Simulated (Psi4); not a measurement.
# C2H6AlN (SMILES CC#[N+][AlH3-]) at B3LYP/6-31G(d) (spherical functions)

Aim: the energy change on altering one bond length of C2H6AlN at B3LYP/6-31G* (spherical functions), from 2 runs. The job is set up through a QCSchema input.

The results are computed with Psi4 1.11.

2 further runs of the same task are left out: 1 that didn't finish, 1 set aside as unsound or not needed.

## (1) The molecule

The species is C2H6AlN (10 atoms), meant as a singlet with charge 0. As SMILES, `CC#[N+][AlH3-]`. The coordinates come from a PBE0-D4/def2-TZVP relaxation.

Bond lengths: C1–C2 1.442 Å, C2–N3 1.143 Å, N3–Al4 2.024 Å, C1–H5 1.091 Å, C1–H6 1.091 Å, C1–H7 1.091 Å, Al4–H8 1.600 Å, Al4–H9 1.600 Å, Al4–H10 1.600 Å. Some angles: C1–C2–N3 180.0°, C2–N3–Al4 179.8°, C2–C1–H5 109.6°, C2–C1–H6 109.7°, C2–C1–H7 109.6°, N3–Al4–H8 99.2°, N3–Al4–H9 99.2°, N3–Al4–H10 99.2°, H5–C1–H6 109.3°, H5–C1–H7 109.3°.

## (2) Energy and forces at B3LYP/6-31G(d) (spherical functions)

The input, job.json:

```json
{
 "schema_name": "qcschema_input",
 "schema_version": 1,
 "molecule": {
  "schema_name": "qcschema_molecule",
  "schema_version": 2,
  "symbols": ["C", "C", "N", "Al", "H", "H", "H", "H", "H", "H"],
  "geometry": [-1.88878126, 2.91830405, -2.2990408, -0.65101065, 1.00816889, -0.80199977, 0.33126899, -0.50587968, 0.38550413, 2.07794285, -3.17908626, 2.49047006, -2.83251049, 4.26794645, -1.05824663, -3.2850999, 2.03542401, -3.53322094, -0.49340749, 3.90984335, -3.44875018, 1.01686163, -5.65235981, 1.1122928, 0.92785553, -2.48895828, 5.20052629, 4.95353909, -2.40996773, 1.95813421],
  "molecular_charge": 0,
  "molecular_multiplicity": 1,
  "fix_symmetry": "c1"
 },
 "driver": "gradient",
 "model": {
  "method": "b3lyp",
  "basis": "6-31G*"
 },
 "keywords": {
  "reference": "rks",
  "puream": true,
  "e_convergence": 1e-09,
  "d_convergence": 1e-08,
  "scf_type": "pk",
  "dft_radial_points": 99,
  "dft_spherical_points": 590,
  "scf_properties": ["WIBERG_LOWDIN_INDICES", "MAYER_INDICES", "DIPOLE"]
 }
}
```

Launch:

```console
$ psi4 --qcschema job.json -n 1 --memory 2200MB
```

stdout:

```text
[...]
  Running in c1 symmetry.
[...]
  Nuclear repulsion =  131.584283595478723
[...]
  Multiplicity = 1
[...]
  Nalpha       = 19
  Nbeta        = 19
[...]
    Number of basis functions: 72
[...]
   @RKS iter   1:  -376.74617880660196   -5.96106e-01   9.50628e-03 DIIS/ADIIS
[...]
   @RKS iter  11:  -376.98879853633468   -1.81899e-12   2.21578e-09 DIIS
[...]
    Orbital Energies [Eh]
    ---------------------
    Doubly Occupied:
       1A    -55.980004     2A    -14.404550     3A    -10.303639
       4A    -10.271915     5A     -4.077934     6A     -2.634024
       7A     -2.628286     8A     -2.628284     9A     -0.985895
      10A     -0.830071    11A     -0.574003    12A     -0.512526
      13A     -0.512507    14A     -0.510879    15A     -0.403351
      16A     -0.403347    17A     -0.340331    18A     -0.253405
      19A     -0.253391
[...]
  @RKS Final Energy:  -376.98879853633468
   => Energetics <=
    Nuclear Repulsion Energy =            131.5842835954787233
    One-Electron Energy =                -777.7865275962747091
    Two-Electron Energy =                 300.4001738843481348
    DFT Exchange-Correlation Energy =     -31.1867284198868582
    Empirical Dispersion Energy =           0.0000000000000000
    VV10 Nonlocal Energy =                  0.0000000000000000
    Total Energy =                       -376.9887985363346843
[...]
 Multipole Moments:
 ------------------------------------------------------------------------------------
     Multipole            Electronic (a.u.)      Nuclear  (a.u.)        Total (a.u.)
 ------------------------------------------------------------------------------------
 L = 1.  Multiply by 2.5417464519 to convert [e a0] to [Debye]
 Dipole X            :          0.4588415           -1.9450842           -1.4862427
 Dipole Y            :         -0.7214379            3.0049627            2.2835248
 Dipole Z            :          0.5598214           -2.3539534           -1.7941320
 Magnitude           :                                                    3.2622557
[...]
  -Total Gradient:
     Atom            X                  Y                   Z
    ------   -----------------  -----------------  -----------------
       1        0.002375743506    -0.003601110459     0.002902463046
       2        0.008118878405    -0.012506812082     0.009804849311
       3       -0.010891849838     0.016751930467    -0.013153746492
       4       -0.001532672508     0.002333989647    -0.001840815439
       5        0.001361689141    -0.001992733408    -0.000662135716
       6        0.001759958820     0.000147546947     0.001697297367
       7       -0.000887722304    -0.001643328615     0.001635130528
       8        0.000136088882     0.000564126605     0.000174043078
       9        0.000144872577    -0.000021483177    -0.000572987285
      10       -0.000583839806    -0.000033269968     0.000016793774
[...]
```

Wall time 20 s (1 thread of Intel Xeon 6975P-C (Granite Rapids), shared host); peak memory 1.2 GiB.

## (3) The distorted shape: the energy at B3LYP/6-31G(d) (spherical functions)

The input, input.json:

```json
{
  "schema_name": "qcschema_input",
  "schema_version": 1,
  "molecule": {
    "schema_name": "qcschema_molecule",
    "schema_version": 2,
    "symbols": ["C", "C", "N", "Al", "H", "H", "H", "H", "H", "H"],
    "geometry": [-2.09812701, 2.76954481, -2.12655038, -0.8603564, 0.85940965, -0.62950935, 0.12192324, -0.65463892, 0.55799455, 1.8685971, -3.3278455, 2.66296048, -3.04185624, 4.11918721, -0.88575621, -3.49444564, 1.88666477, -3.36073051, -0.49340749, 3.90984335, -3.44875018, 0.80751588, -5.80111905, 1.28478322, 0.71850978, -2.63771752, 5.37301672, 4.74419334, -2.55872697, 2.13062463],
    "molecular_charge": 0,
    "molecular_multiplicity": 1,
    "fix_symmetry": "c1",
    "fix_com": true,
    "fix_orientation": true
  },
  "driver": "energy",
  "model": {
    "method": "b3lyp",
    "basis": "6-31G*"
  },
  "keywords": {
    "puream": true,
    "e_convergence": 1e-09,
    "d_convergence": 1e-08,
    "scf_type": "pk",
    "dft_radial_points": 99,
    "dft_spherical_points": 590,
    "scf_properties": ["LOWDIN_CHARGES", "MULLIKEN_CHARGES", "QUADRUPOLE"]
  }
}
```

Launch:

```console
$ psi4 --qcschema input.json -n 1 --memory 2200MB
```

stdout (excerpt; [...] marks lines left out):

```text
[...]
  Running in c1 symmetry.
[...]
  Nuclear repulsion =  131.009592835058868
[...]
  Multiplicity = 1
[...]
  Nalpha       = 19
  Nbeta        = 19
[...]
    Number of basis functions: 72
[...]
   @RKS iter   1:  -376.73189747119966   -6.37261e-01   9.44234e-03 ADIIS/DIIS
[...]
   @RKS iter  11:  -376.97700532569633   -2.55795e-12   2.55023e-09 DIIS
[...]
  @RKS Final Energy:  -376.97700532569633
   => Energetics <=
    Nuclear Repulsion Energy =            131.0095928350588679
    One-Electron Energy =                -776.6888628363416274
    Two-Electron Energy =                 299.8473952292661124
    DFT Exchange-Correlation Energy =     -31.1451305536797491
    Empirical Dispersion Energy =           0.0000000000000000
    VV10 Nonlocal Energy =                  0.0000000000000000
    Total Energy =                       -376.9770053256963251
[...]
 Multipole Moments:
 ------------------------------------------------------------------------------------
     Multipole            Electronic (a.u.)      Nuclear  (a.u.)        Total (a.u.)
 ------------------------------------------------------------------------------------
 L = 1.  Multiply by 2.5417464519 to convert [e a0] to [Debye]
 Dipole X            :         -8.1163387            6.6348342           -1.4815045
 Dipole Y            :         29.4335654          -27.1526054            2.2809600
 Dipole Z            :        -24.8735080           23.0812774           -1.7922306
 Magnitude           :                                                    3.2572573
 L = 2.  Multiply by 1.3450342976 to convert [e a0^2] to [Debye ang]
 Quadrupole XX       :       -147.7296728          121.7328733          -25.9967994
 Quadrupole XY       :        160.1841235         -160.4702598           -0.2861363
[...]
  Mulliken Charges: (a.u.)
   Center  Symbol    Alpha    Beta     Spin     Total
       1     C     3.25983  3.25983  0.00000 -0.51965
       2     C     2.82775  2.82775  0.00000  0.34449
       3     N     3.63243  3.63243  0.00000 -0.26487
       4    AL     6.39942  6.39942  0.00000  0.20116
       5     H     0.38148  0.38148  0.00000  0.23703
       6     H     0.38151  0.38151  0.00000  0.23698
       7     H     0.39520  0.39520  0.00000  0.20961
       8     H     0.57415  0.57415  0.00000 -0.14831
       9     H     0.57417  0.57417  0.00000 -0.14834
      10     H     0.57405  0.57405  0.00000 -0.14811
[...]
```

The result, in JSON:

```text
{
 "driver": "energy",
 "model": {
  "method": "b3lyp",
  "basis": "6-31G*"
 },
 "success": true,
 "return_result": -376.9770053256963,
 "properties": {
  "calcinfo_nbasis": 72,
  "calcinfo_nmo": 72,
  "calcinfo_nalpha": 19,
  "calcinfo_nbeta": 19,
  "calcinfo_natom": 10,
  "nuclear_repulsion_energy": 131.00959283505887,
  "return_energy": -376.9770053256963,
  "scf_one_electron_energy": -776.6888628363416,
  "scf_two_electron_energy": 299.8473952292661,
  "scf_xc_energy": -31.14513055367975,
  "scf_dipole_moment": [-1.481504500029196, 2.28096002032753, -1.792230635252018],
  "scf_total_energy": -376.9770053256963,
  "scf_iterations": 11
 }
}
```

It took 12 s on 1 thread of Intel Xeon 6975P-C (Granite Rapids), shared host; peak memory 1.2 GiB.

## (4) What came out

At B3LYP/6-31G* (spherical functions):

| quantity | value |
| --- | --- |
| first shape: total energy | -376.98880 Eh |
| first shape: dipole moment | 8.29 D |
| first shape: HOMO energy | -6.90 eV |
| first shape: LUMO energy | -0.80 eV |
| first shape: HOMO–LUMO gap | 6.09 eV |
| first shape: largest force on an atom | 1.230 eV/Å |
| distorted shape: total energy | -376.97701 Eh |
| distorted shape: dipole moment | 8.28 D |
| distorted shape: HOMO energy | -6.90 eV |
| distorted shape: LUMO energy | -1.10 eV |
| distorted shape: HOMO–LUMO gap | 5.80 eV |
| energy change with the C1–H7 bond stretched from 1.091 to 1.255 Å | 0.321 eV |

What this shows: With the C1–H7 bond stretched from 1.091 to 1.255 Å the energy rises by 0.32 eV (7.4 kcal/mol). The first shape isn't relaxed at this level, so the change isn't measured from a minimum. The largest force (first shape) is 1.23 eV/Å: the shape isn't a stationary point for this species at this level.
